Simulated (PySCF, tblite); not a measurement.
**C5H10BrO radical: geometry, infrared bands and EPR parameters**

Wanted: the infrared bands and EPR parameters of C5H10BrO radical (`CO[C](C)[C@H](C)Br`), by calculation.

Computed with tblite 0.8.0 and PySCF 2.14.0, with density-fitted response routines of our own, on a single molecule in the gas phase. Atoms count from 0, in the outputs and in this text.

## 1. Starting geometry

17 atoms, charge 0, multiplicity 2; geometry from: force field or distance geometry start.

Bonds of the start (Å): C0–O1 1.43, O1–C2 1.37, C2–C3 1.51, C2–C4 1.50, C4–C5 1.53, C4–Br6 1.92, C0–H7 1.12, C0–H8 1.10, C0–H9 1.09, C3–H10 1.11, C3–H11 1.09, C3–H12 1.10, C4–H13 1.13, C5–H14 1.11, C5–H15 1.13, C5–H16 1.09.

## 2. Optimising the geometry with GFN2-xTB

Job settings and geometry (Å):

```
{"job": {"kind": "relax", "xc": "GFN2-xTB", "basis": "xTB"}, "charge": 0, "multiplicity": 2}
C      2.312700    -0.234900     0.358000
O      1.318300     0.745900     0.648200
C      0.257800     0.444500    -0.157100
C     -0.475400     1.706600    -0.524300
C     -0.566100    -0.652500     0.447300
C     -1.687400    -1.132600    -0.475600
Br    -1.207900    -0.267700     2.217600
H      2.078300    -0.670600    -0.647900
H      2.378700    -1.010700     1.132100
H      3.260800     0.296900     0.300000
H     -0.384800     2.445900     0.292100
H     -1.525300     1.574300    -0.785300
H      0.033500     2.143800    -1.396900
H      0.137700    -1.526000     0.544300
H     -1.608500    -2.239800    -0.538900
H     -2.670800    -0.933300     0.040900
H     -1.658700    -0.677800    -1.464500
```

Launch:

```sh
OMP_NUM_THREADS=1 python probes_run.py task.json out
```

This one command runs all jobs of the session in turn.

What it wrote:

```text
step      E/eV     max force
  0    -649.27808    3.212
  1    -649.61266    1.983
  2    -649.84855    0.985
  3    -649.96962    1.202
  4    -650.13108    1.344
  5    -650.23768    1.675
  6    -650.33623    1.164
  7    -650.47757    0.595
  8    -650.50932    0.435
  9    -650.53588    0.269
 10    -650.54521    0.220
 11    -650.55219    0.192
 12    -650.55763    0.170
 13    -650.56307    0.213
 14    -650.56853    0.183
 15    -650.57416    0.208
 16    -650.58053    0.226
 17    -650.58895    0.275
 18    -650.60042    0.307
 19    -650.61488    0.303
 20    -650.62827    0.238
 21    -650.63738    0.253
 22    -650.64504    0.252
 23    -650.65334    0.232
 24    -650.65991    0.188
 25    -650.66466    0.177
 26    -650.66864    0.158
 27    -650.67305    0.157
 28    -650.67782    0.186
 29    -650.68268    0.189
 30    -650.68737    0.191
 31    -650.69268    0.225
 32    -650.69882    0.240
 33    -650.70397    0.151
 34    -650.70690    0.142
 35    -650.70881    0.136
 36    -650.71149    0.130
 37    -650.71562    0.170
 38    -650.72053    0.168
 39    -650.72479    0.178
 40    -650.72789    0.152
 41    -650.73100    0.152
 42    -650.73371    0.118
 43    -650.73562    0.070
 44    -650.73635    0.050
 45    -650.73696    0.055
 46    -650.73759    0.057
 47    -650.73827    0.068
 48    -650.73890    0.058
 49    -650.73960    0.069
 50    -650.74047    0.074
 51    -650.74147    0.088
 52    -650.74234    0.074
 53    -650.74301    0.063
 54    -650.74366    0.054
 55    -650.74452    0.067
 56    -650.74567    0.096
 57    -650.74695    0.102
 58    -650.74803    0.076
 59    -650.74878    0.062
 60    -650.74929    0.056
 61    -650.74975    0.053
 62    -650.75022    0.056
 63    -650.75070    0.057
 64    -650.75111    0.048
 65    -650.75146    0.045
 66    -650.75182    0.051
 67    -650.75227    0.047
 68    -650.75285    0.046
 69    -650.75344    0.050
 70    -650.75392    0.043
 71    -650.75434    0.049
 72    -650.75487    0.047
 73    -650.75554    0.056
 74    -650.75616    0.051
 75    -650.75656    0.046
 76    -650.75684    0.039
 77    -650.75713    0.032
 78    -650.75742    0.040
 79    -650.75765    0.039
 80    -650.75781    0.031
 81    -650.75796    0.031
 82    -650.75814    0.031
 83    -650.75830    0.025
 84    -650.75840    0.020
 85    -650.75849    0.024
 86    -650.75860    0.031
 87    -650.75878    0.035
 88    -650.75902    0.038
 89    -650.75927    0.048
 90    -650.75956    0.051
 91    -650.75993    0.045
 92    -650.76038    0.045
 93    -650.76080    0.040
 94    -650.76115    0.044
 95    -650.76152    0.046
 96    -650.76186    0.047
 97    -650.76217    0.071
 98    -650.76256    0.051
 99    -650.76318    0.043
100    -650.76361    0.046
101    -650.76409    0.047
102    -650.76449    0.051
103    -650.76481    0.059
104    -650.76570    0.075
105    -650.76693    0.085
106    -650.76851    0.213
107    -650.76827    0.235
108    -650.77128    0.054
109    -650.77179    0.065
110    -650.77226    0.073
111    -650.77285    0.061
112    -650.77317    0.061
113    -650.77375    0.057
114    -650.77433    0.052
115    -650.77497    0.068
116    -650.77570    0.080
117    -650.77622    0.102
118    -650.77737    0.115
119    -650.77836    0.095
120    -650.77990    0.099
121    -650.78036    0.073
122    -650.78123    0.058
123    -650.78245    0.109
124    -650.78371    0.097
125    -650.78692    0.125
126    -650.79012    0.159
127    -650.79255    0.126
128    -650.79099    0.325
129    -650.79586    0.073
130    -650.79673    0.065
131    -650.79793    0.112
132    -650.79840    0.084
133    -650.79887    0.060
134    -650.79904    0.037
135    -650.79931    0.032
136    -650.79960    0.031
137    -650.79979    0.027
138    -650.79995    0.025
139    -650.80009    0.023
140    -650.80024    0.039
141    -650.80040    0.034
142    -650.80059    0.040
143    -650.80085    0.038
144    -650.80130    0.054
145    -650.80190    0.075
146    -650.80270    0.072
147    -650.80348    0.059
148    -650.80411    0.053
149    -650.80447    0.050
150    -650.80482    0.053
151    -650.80511    0.037
152    -650.80538    0.028
153    -650.80550    0.028
154    -650.80570    0.027
155    -650.80584    0.028
156    -650.80602    0.033
157    -650.80623    0.045
158    -650.80648    0.051
159    -650.80687    0.056
160    -650.80771    0.061
161    -650.80845    0.071
162    -650.80920    0.075
163    -650.80917    0.107
164    -650.80979    0.061
165    -650.80993    0.021
166    -650.81000    0.017
167    -650.81009    0.023
168    -650.81012    0.023
169    -650.81023    0.023
170    -650.81032    0.027
171    -650.81043    0.029
172    -650.81053    0.026
173    -650.81065    0.021
174    -650.81079    0.029
175    -650.81095    0.035
176    -650.81112    0.036
177    -650.81122    0.038
178    -650.81139    0.027
179    -650.81150    0.031
180    -650.81164    0.029
181    -650.81171    0.021
182    -650.81178    0.016
183    -650.81181    0.014
184    -650.81184    0.019
185    -650.81187    0.018
186    -650.81190    0.015
187    -650.81193    0.013
188    -650.81195    0.010
189    -650.81196    0.010
```

The steps of the relaxation: (not every step is listed)

```
step  energy from step 0 (eV)  largest force (eV/Å)
   0                   0.0000                3.2118
   1                  -0.3346                1.9833
   2                  -0.5705                0.9849
   3                  -0.6915                1.2022
   4                  -0.8530                1.3436
   5                  -0.9596                1.6753
   6                  -1.0581                1.1643
   7                  -1.1995                0.5947
   8                  -1.2312                0.4354
  25                  -1.3866                0.1773
  42                  -1.4556                0.1180
  59                  -1.4707                0.0620
  76                  -1.4788                0.0393
  93                  -1.4827                0.0403
 110                  -1.4942                0.0729
 127                  -1.5145                0.1255
 144                  -1.5232                0.0544
 161                  -1.5304                0.0708
 178                  -1.5333                0.0272
 184                  -1.5338                0.0192
 185                  -1.5338                0.0182
 186                  -1.5338                0.0154
 187                  -1.5338                0.0134
 188                  -1.5339                0.0102
 189                  -1.5339                0.0099
```

Close pairs (by a distance rule), those that changed most:

```
  bond  before (Å)  after (Å)  change (Å)
C4–Br6       1.922      2.744      +0.822
 C2–C4       1.499      1.363      -0.136
C4–H13       1.126      1.079      -0.047
C5–H15       1.129      1.086      -0.042
 C4–C5       1.530      1.490      -0.039
 O1–C2       1.365      1.337      -0.028
 C0–H7       1.121      1.094      -0.027
C5–H14       1.112      1.086      -0.026
```

The final coordinates are the input of the step that follows.

## 3. Harmonic vibrations with GFN2-xTB

Job settings and geometry (Å):

```
{"job": {"kind": "ir", "xc": "GFN2-xTB", "basis": "xTB"}, "charge": 0, "multiplicity": 2}
C      2.341052    -0.195492     0.598164
O      1.458560     0.813786     0.157250
C      0.197182     0.504601    -0.162443
C     -0.617409     1.720178    -0.466580
C     -0.324723    -0.754761    -0.186695
C     -1.711804    -1.045584    -0.647200
Br    -0.755251    -0.795012     2.523104
H      2.540538    -0.923262    -0.193536
H      1.935537    -0.708215     1.473832
H      3.264382     0.314314     0.865768
H      0.024702     2.595563    -0.445672
H     -1.397176     1.836754     0.284418
H     -1.091251     1.635340    -1.441758
H      0.318954    -1.609677    -0.050903
H     -2.027646    -2.019812    -0.285654
H     -2.414889    -0.297096    -0.293676
H     -1.747757    -1.059597    -1.738328
```

What it wrote:

```text
mode    cm-1     km/mol
  1      62.4      0.87
  2      84.0      1.45
  3     112.5      0.28
  4     117.8      0.36
  5     147.6      1.99
  6     183.9      9.19
  7     215.1      0.46
  8     239.8      1.08
  9     280.0      1.25
 10     299.1      1.92
 11     444.1      0.38
 12     494.7      1.44
 13     562.5     10.55
 14     807.0     22.84
 15     820.8     13.52
 16     968.9     19.17
 17    1014.2     10.19
 18    1018.9     11.37
 19    1044.5      4.00
 20    1073.8     14.00
 21    1107.9      0.53
 22    1121.9      9.74
 23    1172.0     10.31
 24    1255.4    167.92
 25    1308.9     40.81
 26    1383.4     24.84
 27    1393.1     23.99
 28    1402.3     19.51
 29    1451.4      3.41
 30    1452.4      1.62
 31    1456.2      5.57
 32    1462.8      5.59
 33    1467.5     13.11
 34    1483.0     11.79
 35    1591.2    274.23
 36    2951.0     22.01
 37    2969.6     10.32
 38    2973.5     23.93
 39    3015.3      6.44
 40    3031.3      3.91
 41    3036.8      5.62
 42    3051.7     11.34
 43    3057.6      8.32
 44    3068.0      4.57
 45    3099.7     13.80
```

Which atoms move in the most intense modes:

```
cm⁻¹  km/mol                                  atoms
 807    22.8                               H13 81 %
1255   167.9    C2 28 %, O1 21 %, H13 20 %, C4 11 %
1309    40.8                      C2 40 %, H13 36 %
1383    24.8  H11 25 %, H12 23 %, H10 20 %, C3 19 %
1393    24.0              H8 28 %, H9 25 %, H7 23 %
1591   274.2                       C2 50 %, C4 40 %
2951    22.0                                H7 89 %
2974    23.9                               H16 92 %
```

The optimised geometry no longer has the bonds of the starting formula, so what follows describes that rearranged structure.

## 4. EPR parameters: B3LYP/def2-TZVP-core+pcH-1

Same as in step 3 but for these lines:

```diff
@@ -1,2 +1,2 @@
-{"job": {"kind": "ir", "xc": "GFN2-xTB", "basis": "xTB"}, "charge": 0, "multiplicity": 2}
+{"job": {"kind": "epr", "basis": "pcH-1"}, "charge": 0, "multiplicity": 2}
 C      2.341052    -0.195492     0.598164
```

Method: UKS B3LYP, def2-TZVP-core on Br, pcH-1 on C H O, non-relativistic, mean-field spin-orbit, GIAO.

What it wrote:

```text
UKS, coarse grid
  cycle   1  E = -2845.85271387  |g| = 1.59e+00
  cycle   2  E = -2845.78775946  |g| = 7.26e-01
  cycle   3  E = -2845.80030732  |g| = 6.22e-01
  cycle   4  E = -2845.95898611  |g| = 1.41e-01
  cycle   5  E = -2845.96435474  |g| = 3.86e-02
  cycle   6  E = -2845.96508681  |g| = 1.70e-02
  cycle   7  E = -2845.96524824  |g| = 5.66e-03
  cycle   8  E = -2845.96526177  |g| = 2.63e-03
  cycle   9  E = -2845.96526481  |g| = 1.17e-03
  cycle  10  E = -2845.96526832  |g| = 8.10e-04
UKS, final grid
  cycle   1  E = -2845.96524324  |g| = 7.03e-04
  cycle   2  E = -2845.96524245  |g| = 1.47e-03
  cycle   3  E = -2845.96524351  |g| = 7.64e-05
  cycle   4  E = -2845.96524351  |g| = 4.87e-05
  cycle   5  E = -2845.96524352  |g| = 2.40e-05
E = -2845.96524352 Eh   <S^2> = 0.7529 (exact 0.7500)
g shifts (ppm)      1          2          3
  rmc          -268       -268       -268
  gc            -32         89         94
  oz_so        -194     221129     240425
  total        -486     220955     240257
hyperfine (MHz)  atom isotope    a_iso     a_fc   dipolar eigenvalues
    0   13C      -2.97      -2.98     -0.93      0.16      0.77
    1   17O     -11.04     -11.11    -31.76     15.64     16.12
    2   13C      10.51      10.29    -21.48    -19.35     40.84
    3   13C      -6.34      -6.35     -0.98      0.22      0.76
    4   13C      40.50      41.93    -20.82    -18.87     39.69
    5   13C      -5.58      -5.57     -1.13      0.23      0.90
    6  79Br     345.74      81.03   -424.35   -423.01    847.36
    7    1H      11.52      11.59     -1.72     -1.46      3.18
    8    1H      11.43      11.57     -3.33      0.04      3.28
    9    1H      -0.57      -0.56     -1.68     -1.07      2.75
   10    1H       0.00      -0.00     -1.82     -1.54      3.36
   11    1H      24.27      24.23     -2.54     -1.18      3.72
   12    1H      17.79      17.80     -2.13     -1.91      4.04
   13    1H      -5.49      -5.21    -10.35     -3.16     13.51
   14    1H       4.34       4.37     -2.54     -0.97      3.51
   15    1H       4.90       4.93     -2.73     -1.02      3.76
   16    1H      19.80      19.84     -2.51     -1.35      3.86
```

Wall time 6.1 min (1 thread of Arm Neoverse V1, shared host); peak memory 1.4 GiB.

Principal g values 2.00183, 2.22327, 2.24258; g(iso) = 2.15589, against 2.00232 for a free electron.

Hyperfine couplings, nucleus by nucleus at this fixed geometry (no averaging over rotations):

```
nuclei  isotope  a(iso) (MHz)  a(iso) (G, at g = 2.0023)  largest dipolar term (MHz)
   Br6     79Br         345.7                      123.4                       847.4
    C4      13C          40.5                       14.5                        39.7
   H11       1H          24.3                        8.7                         3.7
   H16       1H          19.8                        7.1                         3.9
   H12       1H          17.8                        6.3                         4.0
    H7       1H          11.5                        4.1                         3.2
    H8       1H          11.4                        4.1                        -3.3
    O1      17O         -11.0                       -3.9                       -31.8
    C2      13C          10.5                        3.8                        40.8
    C3      13C          -6.3                       -2.3                        -1.0
    C5      13C          -5.6                       -2.0                        -1.1
   H13       1H          -5.5                       -2.0                        13.5
   H15       1H           4.9                        1.7                         3.8
   H14       1H           4.3                        1.5                         3.5
```

Mulliken spin populations:

C0 -0.01; O1 0.08; C2 0.20; C3 -0.02; C4 0.17; C5 -0.01; Br6 0.55; H7 0.01; H8 0.00; H9 0.00; H10 0.00; H11 0.01; H12 0.01; H13 -0.01; H14 0.00; H15 0.00; H16 0.01

Orbitals, density, ELF and potential are computed afterwards from the orbital file.

ELF in a plane through or near 10 of the atoms.

Ten even steps from '0' (0.00) to '9' (1.00):
```
0000000000000000000000000000
0000000000000000000000000000
0000000000000000000000000000
0000000000000000000000000000
0000000000000000079840000000
0000000000005720399992000000
0000000000019971399971000000
0000000244108976744630000000
0000112367303753933641000000
0003899571302754657873000000
0006999947866263004652000000
0003999517247186210000000000
0000584028873585674000000000
0000000016730441898300000000
0000000000004997675200000000
0000000000019997110000000000
0000000000005883000000000000
0000000000000110000000000000
0000000000000000000000000000
0000000000000000000000000000
```
The map spans 12.0 Å across and 10.5 Å up, centred on the molecule. Atoms in the plane (x, y in Å): C0 (-2.4, 0.2), O1 (-1.5, -0.8), C2 (-0.2, -0.5), C3 (0.7, -1.8), C4 (0.4, 0.7), C5 (1.9, 1.0), H9 (-3.4, -0.3), H10 (0.1, -2.6), H13 (-0.3, 1.6), H14 (2.1, 2.0).

log10 of the density (e/Å³) in the same plane.

Ten even steps from ' ' (-4.0) to '@' (1.9):
```
                                                        
                                                        
                                                        
                              ......::....              
                    ....::::::::----==----::..          
            ..::::::::--======--==++++++==--::          
        ..::::--====--==++**++++++**##**++--::..        
      ..::--==++++++====++********####**++==::..        
      ::--==++******++==++**@@####%%%%**++==--..        
    ..--==++**##@@##**++++**##**********++==--..        
    ..--==**####**######**%%##**++++++++==--::..        
    ..::==++++++++##%%%%######**++++==----::..          
      ..----====++**####****##****++==--::..            
        ..::::--==++++++++++######**++==::..            
              ..::----====********++==--::..            
                  ..::--==++++++====--::..              
                    ..::----==----::::..                
                      ..::::::::::..                    
                                                        
                                                        
```
The map spans 12.0 Å across and 10.5 Å up, centred on the molecule. Atoms in the plane (x, y in Å): C0 (-2.4, 0.2), O1 (-1.5, -0.8), C2 (-0.2, -0.5), C3 (0.7, -1.8), C4 (0.4, 0.7), C5 (1.9, 1.0), H9 (-3.4, -0.3), H10 (0.1, -2.6), H13 (-0.3, 1.6), H14 (2.1, 2.0).

On the surface of density 0.002 e/bohr³ the electrostatic potential runs from -1.31 V near Br6 to 1.20 V near H13.

The spin density lies nearest to Br6 51 %; C2, C4 about 16 % each; O1 8 %.

## 5. Results

| quantity | value |
| --- | --- |
| strongest single infrared mode (GFN2-xTB) | 1591 cm⁻¹, 274 km/mol |
| zero-point energy (GFN2-xTB) | 86.9 kcal/mol |
| g(iso) (B3LYP) | 2.15589 |
| ⟨S²⟩ | 0.753 (exact 0.75) |
| largest a(iso) | 79Br on Br6, 345.7 MHz |
| potential on the surface of density 0.002 e/bohr³, 1st and 99th percentile | -1.31 V and 1.20 V |

**Reading.** Relaxing lowered the energy by 1.534 eV in 189 steps; the close pair that moved most is C4–Br6, from 1.922 to 2.744 Å. The frame itself reshapes: C4···Br6 goes from 1.92 to 2.74 Å. No mode is imaginary among the 45: a minimum at this level. The strongest single mode, at 1591 cm⁻¹, moves mainly C2 and C4. Unscaled tight-binding wavenumbers are off by several per cent, some by more. Its intensities can rank the bands wrongly. The structure rearranged or came apart on optimisation; the results belong to the end geometry, not to the formula as drawn. The largest share of the spin, 0.55 e, sits on Br6. The isotropic g lies 153.6 ppt above the free-electron value. The hyperfine terms hold no scalar relativity, which the heavier nuclei need.
